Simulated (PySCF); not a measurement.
# hexylamine (C6H15N): a tour of settings, part 3 of 3

PySCF 2.14.0. Atoms count from 0. The steps go on from the part before.

## (6) NMR shieldings: PBE0/cc-pVDZ

Job settings and geometry (Å):

```
{"job": {"kind": "nmr", "xc": "PBE0", "basis": "cc-pVDZ", "pop": true, "scf": {"guess": "1e", "max_cycle": 66}}, "charge": 0, "multiplicity": 1}
C     -3.509496     0.177524     0.288662
C     -2.191937     0.307154    -0.465752
C     -1.022414    -0.263434     0.332493
C      0.308186    -0.087741    -0.393548
C      1.473450    -0.689467     0.387407
C      2.817556    -0.373102    -0.266292
N      3.048162     1.063447    -0.274427
H     -3.461670     0.710861     1.235795
H     -4.330003     0.588208    -0.295133
H     -3.727337    -0.867604     0.497686
H     -2.267482    -0.218382    -1.420407
H     -1.998438     1.359924    -0.682976
H     -0.972694     0.238040     1.302141
H     -1.198138    -1.326146     0.519411
H      0.251990    -0.562254    -1.375755
H      0.507935     0.973236    -0.548625
H      1.472750    -0.290351     1.405216
H      1.357048    -1.773367     0.454180
H      3.612424    -0.933340     0.258083
H      2.804108    -0.707320    -1.307899
H      3.079084     1.415742     0.677252
H      3.936501     1.277757    -0.713722
```

Method: GIAO PBE0/cc-pVDZ NMR shielding, non-relativistic, gas phase.

Standard output:

```text
final grid: 158824 points
cycle   1  E = -104.8491220278  dE =  1.205e+02  |g| = 1.511e+01  |ddm| = 1.482e+02
cycle   2  E = -121.4280807804  dE = -1.658e+01  |g| = 1.462e+01  |ddm| = 1.452e+02
cycle   3  E = -163.9367678928  dE = -4.251e+01  |g| = 1.466e+01  |ddm| = 7.628e+01
cycle   4  E = -181.4389344935  dE = -1.750e+01  |g| = 1.238e+01  |ddm| = 7.841e+01
cycle   5  E = -229.3291569307  dE = -4.789e+01  |g| = 1.025e+01  |ddm| = 5.646e+01
cycle   6  E = -267.5254831703  dE = -3.820e+01  |g| = 6.273e+00  |ddm| = 2.688e+01
cycle   7  E = -291.5540727504  dE = -2.403e+01  |g| = 1.378e+00  |ddm| = 1.442e+01
cycle   8  E = -291.8105874090  dE = -2.565e-01  |g| = 1.023e+00  |ddm| = 4.006e+00
cycle   9  E = -292.0678685961  dE = -2.573e-01  |g| = 1.805e-01  |ddm| = 1.827e+00
cycle  10  E = -292.0751353860  dE = -7.267e-03  |g| = 7.268e-02  |ddm| = 2.933e-01
cycle  11  E = -292.0765025195  dE = -1.367e-03  |g| = 2.698e-02  |ddm| = 1.433e-01
cycle  12  E = -292.0766805331  dE = -1.780e-04  |g| = 9.653e-03  |ddm| = 5.883e-02
cycle  13  E = -292.0767022983  dE = -2.177e-05  |g| = 2.905e-03  |ddm| = 1.803e-02
cycle  14  E = -292.0767041547  dE = -1.856e-06  |g| = 3.802e-04  |ddm| = 4.648e-03
cycle  15  E = -292.0767041885  dE = -3.374e-08  |g| = 1.278e-04  |ddm| = 8.209e-04
cycle  16  E = -292.0767041926  dE = -4.089e-09  |g| = 3.061e-05  |ddm| = 2.659e-04
cycle  17  E = -292.0767041928  dE = -2.417e-10  |g| = 6.347e-06  |ddm| = 6.283e-05
converged SCF energy = -292.0767041928

GIAO shielding tensors (ppm)
atom      isotropic    diamagn.    paramagn.     s11        s22        s33       span
  0 C      181.382     243.106     -61.724    170.342    175.404    198.401     28.060
  1 C      169.734     245.507     -75.772    157.406    167.549    184.247     26.841
  2 C      160.389     247.837     -87.448    140.895    155.713    184.559     43.664
  3 C      166.678     248.303     -81.625    144.691    171.411    183.933     39.242
  4 C      160.905     246.336     -85.430    148.530    156.324    177.862     29.332
  5 C      153.183     244.515     -91.332    138.672    153.604    167.274     28.601
  6 N      238.802     307.894     -69.092    200.834    252.430    263.140     62.306
  7 H       30.900      29.298       1.602     26.958     29.301     36.441      9.483
  8 H       30.610      25.966       4.645     26.176     27.964     37.691     11.516
  9 H       30.888      28.736       2.152     26.976     29.202     36.485      9.510
 10 H       30.401      31.866      -1.465     25.633     30.585     34.984      9.351
 11 H       30.371      32.439      -2.069     25.540     30.857     34.715      9.175
 12 H       30.647      34.993      -4.346     26.134     31.849     33.959      7.825
 13 H       30.472      34.254      -3.782     26.108     31.591     33.716      7.608
 14 H       30.777      34.682      -3.905     25.967     31.561     34.803      8.835
 15 H       29.354      34.501      -5.147     23.418     30.934     33.710     10.292
 16 H       30.658      33.751      -3.093     26.486     30.908     34.581      8.096
 17 H       30.235      32.346      -2.111     25.890     29.877     34.937      9.047
 18 H       28.366      27.383       0.983     22.611     27.857     34.630     12.020
 19 H       29.195      30.481      -1.286     25.518     28.243     33.824      8.306
 20 H       32.139      31.235       0.904     25.500     30.928     39.989     14.489
 21 H       31.256      27.624       3.632     23.852     28.459     41.457     17.605
```

It took 32 s on 1 thread of Arm Neoverse V1, shared host; peak memory 0.76 GiB.

Despite a poor start guess, the SCF converged in 17 cycles.

This run: δ C5 45.9, C2 38.7, C4 38.2, C3 32.4, H18 2.97, H14 1.68 ppm (means over like atoms).

## (7) Run by run: NMR shifts

Shifts (ppm) of some atoms, chosen among heavy atoms and hydrogens apart, means over like atoms, with basis size and wall time:

```tsv
run	C5	C4	C3	C0	H7	H20	N6	functions	time
PBE0/pcSseg-1	47.3	37.9	32.1	17.6	1.04	0.31	38.9	194	28 s
B97-D/pcSseg-0	51.0	39.9	33.7	19.7	1.18	-0.13	38.7	93	14 s
PBE0/cc-pVDZ	45.9	38.2	32.4	17.7	0.95	0.05	36.5	173	32 s
```

## (8) Summary of results

This closing draws on all 3 parts.

| quantity | value |
| --- | --- |
| ¹³C shifts against TMS (PBE0/pcSseg-1) | 47.3, 38.7, 37.9, 32.1, 28.8, 17.6 ppm |
| ¹H shifts against TMS (PBE0/pcSseg-1, means over atoms taken as alike) | 3.03, 1.73, 1.35, 1.34, 1.14, 1.04, 0.31 ppm |
| ¹⁵N shifts against NH3 (PBE0/pcSseg-1) | 38.9 ppm |
| lowest singlet (PBE0/def2-SVPD) | 6.20 eV (200 nm), f = 0.008 |
| brightest single state of those computed | state 4, 7.23 eV, f = 0.033 |
| lowest triplet | 5.92 eV |
| largest coupling of the table (PBE0/3-21G) | ¹J(C,H) C3–H14, 103.6 Hz |
| range of the shift of C5 | 45.9 to 51.0 ppm |

What this shows: Single values in the summary come from the first run of each kind that ended normally (PBE0/pcSseg-1; PBE0/def2-SVPD; PBE0/3-21G), which need not be the best level. H18, H19 (mean) (hydrogen on an sp3 CH2 bonded to N) lies farthest downfield among hydrogen, at 3.03 ppm; its carbon carries N, hence the downfield position. At PBE0/pcSseg-1: The widest tensor belongs to N6: span 73 ppm, with a paramagnetic part of -84 ppm. The lowest singlet, at 6.20 eV, is HOMO→LUMO 0.84, HOMO→LUMO+1 0.10 and is weak; of the 6 states computed, the strongest absorption comes from state 4 at 7.23 eV. The lowest triplet lies 0.29 eV below the lowest singlet (triplets in Tamm-Dancoff, singlets in full TDDFT). States above −ε(HOMO) lie where TDDFT describes them poorly and they hang on the basis; the brightest is among them. In the run at PBE0/3-21G, the largest coupling of the table is C3–H14 (mean over like pairs), 103.6 Hz, of which the Fermi-contact term gives 101.7 Hz. Couplings across rotatable bonds belong to this one conformer; where others are populated, the observed values are averages, and the simulated multiplets take (2 J gauche + J anti)/3 across rotating chain bonds. In ppm, C5 moves most: its shift spreads over 5.1 ppm, from 45.9 (PBE0/cc-pVDZ) to 51.0 (B97-D/pcSseg-0). Couplings from bases without tight functions are rough.
